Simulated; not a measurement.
# In8Sb3As5: lattice vibrations and screening, part 3 of 3

The task, for In8Sb3As5: find the equilibrium cell, relax to small forces and stress and get the zone-centre modes.

DFT PBEsol, scalar-relativistic, plane waves, PAW. Earlier steps stand in the parts before.

### Step 5. Relaxing to 0.001 eV/Å

The response runs start from a cell at rest, found with their own mesh and filling of the bands.

input.yaml reads:

```yaml
crystal:
  lattice:
    - [-6.2552293195, 0.0045278791, 6.2552293195]
    - [-6.2507014403, -6.2507014404, 0.0]
    - [0.0, -6.2507014404, 6.2507014403]
  atoms:
    - { symbol: In, position: [-0.0094499539, 0.5092711724, -0.009092391] }
    - { symbol: In, position: [-0.0154351329, 0.0051450443, 0.0051450443] }
    - { symbol: In, position: [-0.0094499539, 0.5092711724, 0.5092711724] }
    - { symbol: In, position: [-0.0094499539, -0.009092391, 0.5092711724] }
    - { symbol: In, position: [0.5133756844, 0.4966579836, -0.005016834] }
    - { symbol: In, position: [0.5133756844, -0.005016834, -0.005016834] }
    - { symbol: In, position: [0.5019797928, 0.4993400691, 0.4993400691] }
    - { symbol: In, position: [0.5133756844, -0.005016834, 0.4966579836] }
    - { symbol: Sb, position: [0.1261618047, 0.1249717434, 0.1249717434] }
    - { symbol: Sb, position: [0.1261618047, 0.6238947086, 0.1249717434] }
    - { symbol: Sb, position: [0.1261618047, 0.1249717434, 0.6238947086] }
    - { symbol: As, position: [0.1268612989, 0.624379567, 0.624379567] }
    - { symbol: As, position: [0.6220608276, 0.1259797241, 0.1259797241] }
    - { symbol: As, position: [0.6247568693, 0.6250492899, 0.1251445509] }
    - { symbol: As, position: [0.6247568693, 0.1251445509, 0.6250492899] }
    - { symbol: As, position: [0.6247568693, 0.6250492899, 0.6250492899] }
basis:
  ecutwfc: 420
kpoints:
  mp_grid: { grid: [6, 6, 6] }
hamiltonian:
  xc: pbesol
scf:
  occupations: { method: gaussian, width: 0.1 }
output:
  forces: true
  stress: true
  eigenvalues: true
relax:
  adjacent_minimum: "off"
  f_tol: 0.0015
  max_steps: 50
  cell: { stress_tol: 0.02 }
```

The run is started by

```sh
dft run input.yaml --threads 4 --pin off --max-ram 10240MiB --backend cpu --events-out ev --progress --plain --runs-dir out
```

Standard output:

```text
Warning: RAYON_NUM_THREADS=4 ignored (pool sized by the plan → 4); use --threads N
Engine: dft, x86_64-unknown-linux-gnu
Pseudopotentials: kind: paw
Pseudopotential: In, paw, valence charge 13, recommended cutoff 420 eV (normal), In.paw
Pseudopotential: Sb, paw, valence charge 15, recommended cutoff 420 eV (normal), Sb.paw
Pseudopotential: As, paw, valence charge 15, recommended cutoff 420 eV (normal), As.paw
Functional definition: PBEsol
  exchange = pbesol_x
  correlation = pbesol_c
Crystal: 16 atoms, lattice volume = 488.976 Å³
Basis set: ecut = 420 eV, 9577 PW (Γ), exchange–correlation on 120×120×120 points (8 copies of the dense FFT grid, shifted against one another)
Bands: 135, of which v1, the nominal top of the filled ones, is band 112 counted from 1 (111 counted from 0)
Symmetry: 6 space group operations
Space group: R3m (ITA 160), of the structure as read, at distance tolerance 7.9e-5 Å
k-points: 32 of 216 (time reversal used)
Non-local potential: In, projectors of the file, l = 0: 2, l = 1: 2, l = 2: 2, l = 3: 2
Non-local potential: Sb, projectors of the file, l = 0: 2, l = 1: 2, l = 2: 2, l = 3: 2
Non-local potential: As, projectors of the file, l = 0: 2, l = 1: 2, l = 2: 3, l = 3: 1
PAW form: soft (Blöchl's): semilocal exchange-correlation on the pseudo side does not see the compensation charge
PAW frozen core: In, regenerated for the run's functional, and the local potential with it (the file was generated under x = pbe(κ = 0.804, μ = 0.2195149727645171), c = pbe(β = 0.06672455060314922))
PAW frozen core: Sb, regenerated for the run's functional, and the local potential with it (the file was generated under x = pbe(κ = 0.804, μ = 0.2195149727645171), c = pbe(β = 0.06672455060314922))
PAW frozen core: As, regenerated for the run's functional, and the local potential with it (the file was generated under x = pbe(κ = 0.804, μ = 0.2195149727645171), c = pbe(β = 0.06672455060314922))
PAW one-centre angular grid: In, 590 points (default); XC on 64 Gauss nodes
PAW one-centre angular grid: Sb, 590 points (default); XC on 64 Gauss nodes
PAW one-centre angular grid: As, 590 points (default); XC on 64 Gauss nodes
Initial density: superposition of atomic densities (neutral atoms: chi_scale 0, normalization atom), corrected by the library's trained network
Initial wavefunctions: pseudopotential atomic-orbital guess
Functional: x = pbesol(κ = 0.804, μ = 0.12345679012345678), c = pbesol(β = 0.046)
SCF iter   1: F=—  HF=-87494.777272 eV  |F-HF|=—  |Δ(HF+E_count)|=         —  Δρ=4.38e-3  dr2=1.83e-1  ethr=1.77e-3  ⟨swp⟩=6.0  Hψ=16811  notcnv=0  defer=19
preconditioner: auto → Resta (q_TF=auto, 2.395 Å⁻¹)  ε∞=3.2  [insulator: Δε(μ)=0.207 eV  Ē_g=13.439 eV  σ=0.100 eV  W_gap=0.70  n_scr=112 (ndim 8)  ℏωp=20.2 eV  f_vac=0.107  D(μ)=0.23/eV (n_scr^D=0)  ε∞_Penn≈3.2]
SCF iter   2: F=—  HF=-87494.717109 eV  |F-HF|=—  |Δ(HF+E_count)|=   6.02e-2  Δρ=1.91e-3  dr2=3.10e-2  ethr=8.18e-5  ⟨swp⟩=2.1  Hψ=5641  notcnv=0  defer=43
SCF iter   3: F=—  HF=-87494.711063 eV  |F-HF|=—  |Δ(HF+E_count)|=   6.05e-3  Δρ=5.57e-4  dr2=2.90e-3  ethr=1.38e-5  ⟨swp⟩=2.5  Hψ=7184  notcnv=0  defer=43
SCF iter   4: F=—  HF=-87494.711359 eV  |F-HF|=—  |Δ(HF+E_count)|=   2.96e-4  Δρ=2.71e-4  dr2=6.14e-4  ethr=1.29e-6  ⟨swp⟩=2.0  Hψ=7401  notcnv=0  defer=43
SCF iter   5: F=—  HF=-87494.711798 eV  |F-HF|=—  |Δ(HF+E_count)|=   4.39e-4  Δρ=5.70e-5  dr2=2.31e-5  ethr=2.74e-7  ⟨swp⟩=2.0  Hψ=4842  notcnv=0  defer=43
SCF iter   6: F=—  HF=-87494.711540 eV  |F-HF|=—  |Δ(HF+E_count)|=   2.58e-4  Δρ=2.68e-5  dr2=4.47e-6  ethr=1.03e-8  ⟨swp⟩=2.0  Hψ=7492  notcnv=0  defer=119
SCF iter   7: F=—  HF=-87494.711538 eV  |F-HF|=—  |Δ(HF+E_count)|=   1.75e-6  Δρ=8.05e-6  dr2=3.44e-7  ethr=1.99e-9  ⟨swp⟩=2.0  Hψ=7419  notcnv=0  defer=134
SCF iter   8: F=-87494.711538 eV  HF=-87494.711538 eV  |F-HF|=5.39e-8  |Δ(HF+E_count)|=   4.80e-7  Δρ=3.10e-6  dr2=7.55e-8  ethr=4.46e-11  ⟨swp⟩=11.9  Hψ=24009  notcnv=0
SCF 1 converged in 8 iterations: F = -87494.711538 eV  dr2 = 7.55e-8
relax step   1: F+E_penalty+E_count = -87494.71153844 eV  Δ(F+E_penalty+E_count) = +0.000e0 eV  max|allowed force component| = 2.892e-3 eV/Å  Δτ_max = 0.0000 Å  P = -0.001 GPa  Ω = 488.976 Å³  (8 SCF iters, dr2 threshold 1.00e-7 eV, accepted)
[... 12 lines left out ...]
relax step   2: F+E_penalty+E_count = -87494.71155877 eV  Δ(F+E_penalty+E_count) = -2.033e-5 eV  max|allowed force component| = 1.069e-3 eV/Å  Δτ_max = 0.0033 Å  P = +0.001 GPa  Ω = 488.954 Å³  energy of the carried Pulay correction = +4.133e-6 eV  (6 SCF iters, dr2 threshold 5.23e-10 eV, accepted)
[... 9 lines left out ...]
relax step   3: F+E_penalty+E_count = -87494.71155470 eV  Δ(F+E_penalty+E_count) = +4.065e-6 eV  max|allowed force component| = 1.070e-3 eV/Å  Δτ_max = 0.0000 Å  P = +0.001 GPa  Ω = 488.954 Å³  stress off target by 9.31e-3 GPa  SCF on the basis re-selected at this cell (its energy is not comparable with the rows above)  (5 SCF iters)
basis re-selected at this cell: Δ(F+E_penalty+E_count) = +4.065e-6 eV, ΔP = +0.000 GPa vs the last step (what re-selecting the basis moved, of the pressure what is left beyond the Pulay correction that the steps carried, after the strain that the cell walked since its last selection, with what the two solves' SCF thresholds leave and, on support functions, any second-order correction that the steps lacked; it is no measure of the basis error at this ecutwfc). This SCF's stress stands 9.31e-3 GPa from its target on what of the cell is left free (relax.cell.stress_tol is 2.00e-2 GPa) and its largest allowed force component is 1.07e-3 eV/Å (relax.f_tol is 1.50e-3 eV/Å): within both
SCF converged after 5 iterations
Free energy (F): -87494.711555 eV
Harris-Foulkes:  -87494.711555 eV  (|F-HF|=5.82e-11)
Internal energy: -87494.710219 eV  (E = F + TS)
E sigma→0 (E₀):  -87494.710887 eV
Entropy (-TS):   -0.001336 eV (-0.083 meV/atom)
Fermi energy:    7.455245 eV
--- Per-component energies (eV) ---
  E_band       = -2422.459116
  E_kinetic    = 3085.874153
  E_local      = -26304.650489  (includes V_loc(G=0)·N_el)
  E_nonlocal   = 700.513590
  E_hartree    = 12169.107779
  E_xc         = -2510.624867
  E_vxc        = -1481.530198  (∫ρ·V_xc dr)
  E_paw        = -55142.726949  (= ΣΔE_a)
  E_vpaw       = -2760.882277  (= ΣTr[D̂ρ^β])
  E_aug_tail   = 0.000239  (compensation charges beyond the density's cutoff)
  E_ewald      = -19499.918610
  E_core_change = 7.714934  (= ΣΔE_core)
  E_smearing   = -0.001336  (= −TS)
  E_closure    = 0.000000  (closes the sum)
  Σ components = -87494.711555   (vs F -87494.711555, Δ=0.00e0)
--- Forces (eV/Å), atoms counted from 1 ---
  atom   1  In    -0.00022053     0.00022053     0.00044690
  atom   2  In     0.00029627    -0.00029627    -0.00029627
  atom   3  In    -0.00022053     0.00044690     0.00022053
  atom   4  In    -0.00044690     0.00022053     0.00022053
  atom   5  In    -0.00106978    -0.00022119    -0.00022119
  atom   6  In     0.00022119     0.00106978    -0.00022119
  atom   7  In     0.00032764    -0.00032764    -0.00032764
  atom   8  In     0.00022119    -0.00022119     0.00106978
  atom   9  Sb     0.00017651    -0.00074392    -0.00017651
  atom  10  Sb     0.00074392    -0.00017651    -0.00017651
  atom  11  Sb     0.00017651    -0.00017651    -0.00074392
  atom  12  As    -0.00010911     0.00010911     0.00010911
  atom  13  As     0.00013596    -0.00013596    -0.00013596
  atom  14  As     0.00014048    -0.00014048     0.00051333
  atom  15  As    -0.00051333    -0.00014048    -0.00014048
  atom  16  As     0.00014048     0.00051333    -0.00014048
  max |Σ_I F_I| component: 1.21e-8 eV/Å
--- Stress (GPa, compression-positive) ---
        0.001031      -0.004141      -0.004141
       -0.004141       0.001031       0.004141
       -0.004141       0.004141       0.001031
  P = ⅓ Tr σ = 0.0010 GPa (0.010 kbar)
--- Band table (eV; the first three rows and the last of 32) ---
  k-point 0: bands = ["-27.9486", "-27.9484", "-27.9484", "-27.9452", "-27.9452", "-27.9449", "-27.9395", "-27.9393", "-27.9393", "-27.9343", "-27.9343", "-27.9343", "-27.9312", "-27.9311", "-27.9311", "-27.8989", "-27.8974", "-27.8974", "-27.8942", "-27.8942", "-27.8887", "-27.8848", "-27.8848", "-27.8831", "-27.8831", "-20.9381", "-20.9376", "-20.9376", "-20.9320", "-20.9320", "-20.9308", "-20.9300", "-20.9280", "-20.9280", "-20.9137", "-20.9137", "-20.9111", "-20.9087", "-20.9071", "-20.9071", "-7.3289", "-7.3289", "-7.3161", "-7.2591", "-7.2135", "-7.1993", "-7.1993", "-7.1860", "-7.1860", "-7.1698", "-7.1698", "-7.1349", "-7.1349", "-7.1310", "-7.1285", "-7.0907", "-7.0907", "-7.0843", "-7.0791", "-7.0694", "-7.0694", "-7.0666", "-7.0666", "-7.0604", "-7.0401", "-7.0401", "-7.0248", "-7.0248", "-7.0202", "-6.9824", "-6.9668", "-6.9668", "-6.9645", "-6.9645", "-6.9499", "-6.9497", "-6.9413", "-6.9413", "-6.8624", "-6.8624", "-4.2038", "-3.1665", "-3.0204", "-3.0204", "-2.8693", "-2.0556", "-1.4834", "-1.4834", "1.4154", "1.4484", "1.4484", "1.6121", "1.6121", "1.6236", "1.7227", "4.9576", "4.9576", "4.9827", "4.9965", "5.0215", "5.0215", "6.1167", "6.1529", "6.1529", "6.2980", "6.2980", "6.4384", "6.4409", "6.4409", "6.6013", "7.2576", "7.4199", "7.4199", "7.6570", "7.9710", "7.9710", "8.2339", "8.6978", "8.6978", "8.8122", "8.9390", "8.9719", "8.9719", "10.7639", "10.7639", "10.7770", "11.4582", "11.4582", "11.5813", "11.5813", "11.5819", "11.5886", "11.5934", "11.5934", "13.4839"]
[... 3 lines left out ...]
--- Relaxed structure (2 steps of the walk, 2 accepted, 1 SCFs on fresh bases) ---
  F+E_penalty+E_count = -87494.71155470 eV   max|allowed force component| = 1.070e-3 eV/Å   (the final SCF, on the basis selected at the relaxed cell)
  cell:  # Å, volume = 488.9544 Å³
    - [-6.254310987724968, 0.0028795462934604384, 6.254310987724968]
    - [-6.251431441356492, -6.25143144140648, -2.4993567100348663e-11]
    - [2.499356711177514e-11, -6.25143144140648, 6.251431441356492]
  atoms:
    - { symbol: In, position: [-0.009269642838624418, 0.5092365059823005, -0.00920336912597625] }
    - { symbol: In, position: [-0.01589272072169512, 0.005297573573898333, 0.005297573573898337] }
    - { symbol: In, position: [-0.009269642838624415, 0.5092365059823004, 0.5092365059823005] }
    - { symbol: In, position: [-0.009269642838624553, -0.00920336912597619, 0.5092365059823004] }
    - { symbol: In, position: [0.5133046768539493, 0.4967764745090889, -0.0050405756815189995] }
    - { symbol: In, position: [0.5133046768539493, -0.005040575681518972, -0.005040575681518944] }
    - { symbol: In, position: [0.502314098580579, 0.499228633806474, 0.49922863380647386] }
    - { symbol: In, position: [0.5133046768539493, -0.005040575681518944, 0.4967764745090888] }
    - { symbol: Sb, position: [0.12604659973784504, 0.124944909902926, 0.12494490990292602] }
    - { symbol: Sb, position: [0.126046599737845, 0.6240635804563033, 0.12494490990292606] }
    - { symbol: Sb, position: [0.126046599737845, 0.12494490990292606, 0.6240635804563032] }
    - { symbol: As, position: [0.1271133952987591, 0.6242955349004138, 0.6242955349004138] }
    - { symbol: As, position: [0.6216290534115749, 0.1261236488628084, 0.1261236488628084] }
    - { symbol: As, position: [0.6248637573570917, 0.6250426828658536, 0.12505087691120137] }
    - { symbol: As, position: [0.6248637573570917, 0.12505087691120131, 0.6250426828658537] }
    - { symbol: As, position: [0.6248637573570918, 0.6250426828658536, 0.6250426828658537] }
```

Run time: 2.4 min. Hardware: 4 threads of Intel Xeon Platinum 8488C (Sapphire Rapids), shared host; peak memory 2.7 GiB.

The steps of the relaxation:

| step | E - E(step 1) (eV/cell) | largest force component (eV/Å) | pressure (GPa) | volume (Å³) |
| --- | --- | --- | --- | --- |
| 1 | 0.0000 | 0.0029 | 0.00 | 488.98 |
| 2 | 0.0000 | 0.0011 | 0.00 | 488.95 |
| 3 | 0.0000 | 0.0011 | 0.00 | 488.95 |

Step 1 is the start. Step 3 repeats the geometry before it on a plane-wave basis chosen anew for that cell, so its energy need not be comparable with the rows above.

|  | before | after | change |
| --- | --- | --- | --- |
| a (Å) | 8.846 | 8.845 | 0.0 % |
| b (Å) | 8.840 | 8.841 | 0.0 % |
| c (Å) | 8.840 | 8.841 | 0.0 % |
| volume (Å³/atom) | 30.56 | 30.56 | 0.0 % |
| shortest distance (Å) | 2.619 | 2.618 | 0.0 % |
| space group (0.01 Å) | R3m | R3m | same |

The run keeps the 6 symmetry operations of the start, so it could not have lowered the symmetry.

### Step 6. Linear response at Γ

input.yaml reads:

```yaml
crystal:
  lattice:
    - [-6.2543109877, 0.0028795463, 6.2543109877]
    - [-6.2514314414, -6.2514314414, 0.0]
    - [0.0, -6.2514314414, 6.2514314414]
  atoms:
    - { symbol: In, position: [-0.0092696428, 0.509236506, -0.0092033691] }
    - { symbol: In, position: [-0.0158927207, 0.0052975736, 0.0052975736] }
    - { symbol: In, position: [-0.0092696428, 0.509236506, 0.509236506] }
    - { symbol: In, position: [-0.0092696428, -0.0092033691, 0.509236506] }
    - { symbol: In, position: [0.5133046769, 0.4967764745, -0.0050405757] }
    - { symbol: In, position: [0.5133046769, -0.0050405757, -0.0050405757] }
    - { symbol: In, position: [0.5023140986, 0.4992286338, 0.4992286338] }
    - { symbol: In, position: [0.5133046769, -0.0050405757, 0.4967764745] }
    - { symbol: Sb, position: [0.1260465997, 0.1249449099, 0.1249449099] }
    - { symbol: Sb, position: [0.1260465997, 0.6240635805, 0.1249449099] }
    - { symbol: Sb, position: [0.1260465997, 0.1249449099, 0.6240635805] }
    - { symbol: As, position: [0.1271133953, 0.6242955349, 0.6242955349] }
    - { symbol: As, position: [0.6216290534, 0.1261236489, 0.1261236489] }
    - { symbol: As, position: [0.6248637574, 0.6250426829, 0.1250508769] }
    - { symbol: As, position: [0.6248637574, 0.1250508769, 0.6250426829] }
    - { symbol: As, position: [0.6248637574, 0.6250426829, 0.6250426829] }
basis:
  ecutwfc: 420
kpoints:
  mp_grid: { grid: [6, 6, 6] }
hamiltonian:
  xc: pbesol
scf:
  occupations: { method: gaussian, width: 0.1 }
output:
  eigenvalues: true
phonons:
  method: dfpt
  eigenvectors: true
```

The run is started by

```sh
dft run input.yaml --threads 4 --pin off --max-ram 10240MiB --backend cpu --events-out ev --progress --plain --runs-dir out
```

Standard output:

```text
Warning: RAYON_NUM_THREADS=4 ignored (pool sized by the plan → 4); use --threads N
Engine: dft, x86_64-unknown-linux-gnu
Pseudopotentials: kind: paw
Pseudopotential: In, paw, valence charge 13, recommended cutoff 420 eV (normal), In.paw
Pseudopotential: Sb, paw, valence charge 15, recommended cutoff 420 eV (normal), Sb.paw
Pseudopotential: As, paw, valence charge 15, recommended cutoff 420 eV (normal), As.paw
Functional definition: PBEsol
  exchange = pbesol_x
  correlation = pbesol_c
Crystal: 16 atoms, lattice volume = 488.954 Å³
Basis set: ecut = 420 eV, 9577 PW (Γ), exchange–correlation on 120×120×120 points (8 copies of the dense FFT grid, shifted against one another)
Bands: 135, of which v1, the nominal top of the filled ones, is band 112 counted from 1 (111 counted from 0)
Symmetry: 6 space group operations
k-points: 112 of 216 (irreducible under 1 space group operation, time reversal used)
Non-local potential: In, projectors of the file, l = 0: 2, l = 1: 2, l = 2: 2, l = 3: 2
Non-local potential: Sb, projectors of the file, l = 0: 2, l = 1: 2, l = 2: 2, l = 3: 2
Non-local potential: As, projectors of the file, l = 0: 2, l = 1: 2, l = 2: 3, l = 3: 1
PAW form: soft (Blöchl's): semilocal exchange-correlation on the pseudo side does not see the compensation charge
PAW frozen core: In, regenerated for the run's functional, and the local potential with it (the file was generated under x = pbe(κ = 0.804, μ = 0.2195149727645171), c = pbe(β = 0.06672455060314922))
PAW frozen core: Sb, regenerated for the run's functional, and the local potential with it (the file was generated under x = pbe(κ = 0.804, μ = 0.2195149727645171), c = pbe(β = 0.06672455060314922))
PAW frozen core: As, regenerated for the run's functional, and the local potential with it (the file was generated under x = pbe(κ = 0.804, μ = 0.2195149727645171), c = pbe(β = 0.06672455060314922))
PAW one-centre angular grid: In, 590 points (default); XC on 64 Gauss nodes
PAW one-centre angular grid: Sb, 590 points (default); XC on 64 Gauss nodes
PAW one-centre angular grid: As, 590 points (default); XC on 64 Gauss nodes
Initial density: superposition of atomic densities (neutral atoms: chi_scale 0, normalization atom), corrected by the library's trained network
Initial wavefunctions: pseudopotential atomic-orbital guess
Functional: x = pbesol(κ = 0.804, μ = 0.12345679012345678), c = pbesol(β = 0.046)
SCF iter   1: F=—  HF=-87494.776506 eV  |F-HF|=—  |Δ(HF+E_count)|=         —  Δρ=4.39e-3  dr2=1.83e-1  ethr=1.77e-3  ⟨swp⟩=6.0  Hψ=59016  notcnv=0  defer=51
preconditioner: auto → Resta (q_TF=auto, 2.395 Å⁻¹)  ε∞=3.2  [insulator: Δε(μ)=0.207 eV  Ē_g=13.439 eV  σ=0.100 eV  W_gap=0.70  n_scr=112 (ndim 8)  ℏωp=20.2 eV  f_vac=0.107  D(μ)=0.23/eV (n_scr^D=0)  ε∞_Penn≈3.2]
SCF iter   2: F=—  HF=-87494.717068 eV  |F-HF|=—  |Δ(HF+E_count)|=   5.94e-2  Δρ=1.90e-3  dr2=3.09e-2  ethr=8.19e-5  ⟨swp⟩=2.0  Hψ=19550  notcnv=0  defer=125
SCF iter   3: F=—  HF=-87494.711076 eV  |F-HF|=—  |Δ(HF+E_count)|=   5.99e-3  Δρ=5.54e-4  dr2=2.89e-3  ethr=1.38e-5  ⟨swp⟩=2.4  Hψ=25016  notcnv=0  defer=125
SCF iter   4: F=—  HF=-87494.711390 eV  |F-HF|=—  |Δ(HF+E_count)|=   3.14e-4  Δρ=2.68e-4  dr2=6.06e-4  ethr=1.29e-6  ⟨swp⟩=2.0  Hψ=25889  notcnv=0  defer=125
SCF iter   5: F=—  HF=-87494.711821 eV  |F-HF|=—  |Δ(HF+E_count)|=   4.32e-4  Δρ=5.60e-5  dr2=2.26e-5  ethr=2.70e-7  ⟨swp⟩=2.2  Hψ=25511  notcnv=0  defer=125
SCF iter   6: F=—  HF=-87494.711851 eV  |F-HF|=—  |Δ(HF+E_count)|=   3.00e-5  Δρ=2.59e-5  dr2=4.39e-6  ethr=1.01e-8  ⟨swp⟩=2.0  Hψ=25894  notcnv=0  defer=125
SCF iter   7: F=—  HF=-87494.711554 eV  |F-HF|=—  |Δ(HF+E_count)|=   2.97e-4  Δρ=7.76e-6  dr2=3.30e-7  ethr=1.96e-9  ⟨swp⟩=2.0  Hψ=26280  notcnv=0  defer=477
SCF iter   8: F=—  HF=-87494.711555 eV  |F-HF|=—  |Δ(HF+E_count)|=   4.64e-7  Δρ=3.01e-6  dr2=7.24e-8  ethr=1.47e-10  ⟨swp⟩=2.0  Hψ=24214  notcnv=0  defer=477
SCF iter   9: F=—  HF=-87494.711555 eV  |F-HF|=—  |Δ(HF+E_count)|=   1.67e-8  Δρ=9.51e-7  dr2=5.51e-9  ethr=3.23e-11  ⟨swp⟩=2.0  Hψ=24268  notcnv=0  defer=534
SCF iter  10: F=—  HF=-87494.711555 eV  |F-HF|=—  |Δ(HF+E_count)|=   8.21e-9  Δρ=3.23e-7  dr2=9.40e-10  ethr=2.46e-12  ⟨swp⟩=2.0  Hψ=25141  notcnv=0  defer=534
SCF iter  11: F=—  HF=-87494.711555 eV  |F-HF|=—  |Δ(HF+E_count)|=  4.66e-10  Δρ=1.01e-7  dr2=1.14e-10  ethr=1.00e-12  ⟨swp⟩=2.0  Hψ=17153  notcnv=0  defer=534
SCF iter  12: F=-87494.711555 eV  HF=-87494.711555 eV  |F-HF|=2.91e-11  |Δ(HF+E_count)|=  8.73e-11  Δρ=3.26e-8  dr2=7.47e-12  ethr=1.00e-12  ⟨swp⟩=11.8  Hψ=93635  notcnv=0
SCF 1 converged in 12 iterations: F = -87494.711555 eV  dr2 = 7.47e-12
DFPT response loops at Γ: preconditioner auto → Kerker (q_TF=auto, 2.395 Å⁻¹) (partly filled bands, converged f_vac=0.094); β = 1.00, the filter's whole step (`scf.mixing.beta` (0.50) is not read by the response loops under this deck's `scf.mixing.preconditioner`; to damp them name `kerker` or `kerker_dos`, under which they read `scf.mixing.beta`, and type it under 1.00, their step now; both keys bind the ground state too); Broyden in place of MSR1
the run's response loops start from zero, take more passes and end by a threshold: the memory limit or budget leaves too little room for the subspace of the ground state's own states beside the solves, or none could be made (phonons.method)
```

It took 1.7 h on 4 threads of Intel Xeon Platinum 8488C (Sapphire Rapids), shared host.

Time ran out before the run ended; nothing from it is used below.

### Step 7. What came out

What follows sums up all 3 parts. Changes of volume or cell count from the first structure of part 1.

| quantity | value |
| --- | --- |
| relaxed cell (conventional) | a = 8.841 Å, b = 8.841 Å, c = 21.671 Å, α = 90.00°, β = 90.00°, γ = 120.00° |
| space group (0.01 Å) | R3m (No. 160) |
| volume | 30.56 Å³/atom |
| formation energy (elements from runs with the same settings, not shown) | -0.13 eV/atom |

What this shows: The relaxed volume is 5.0 % larger than at the start. 1 run did not end normally (timeout), so the aim is met only in part. Forces and stress now meet the tight thresholds. The runs treat Sb without spin-orbit coupling.
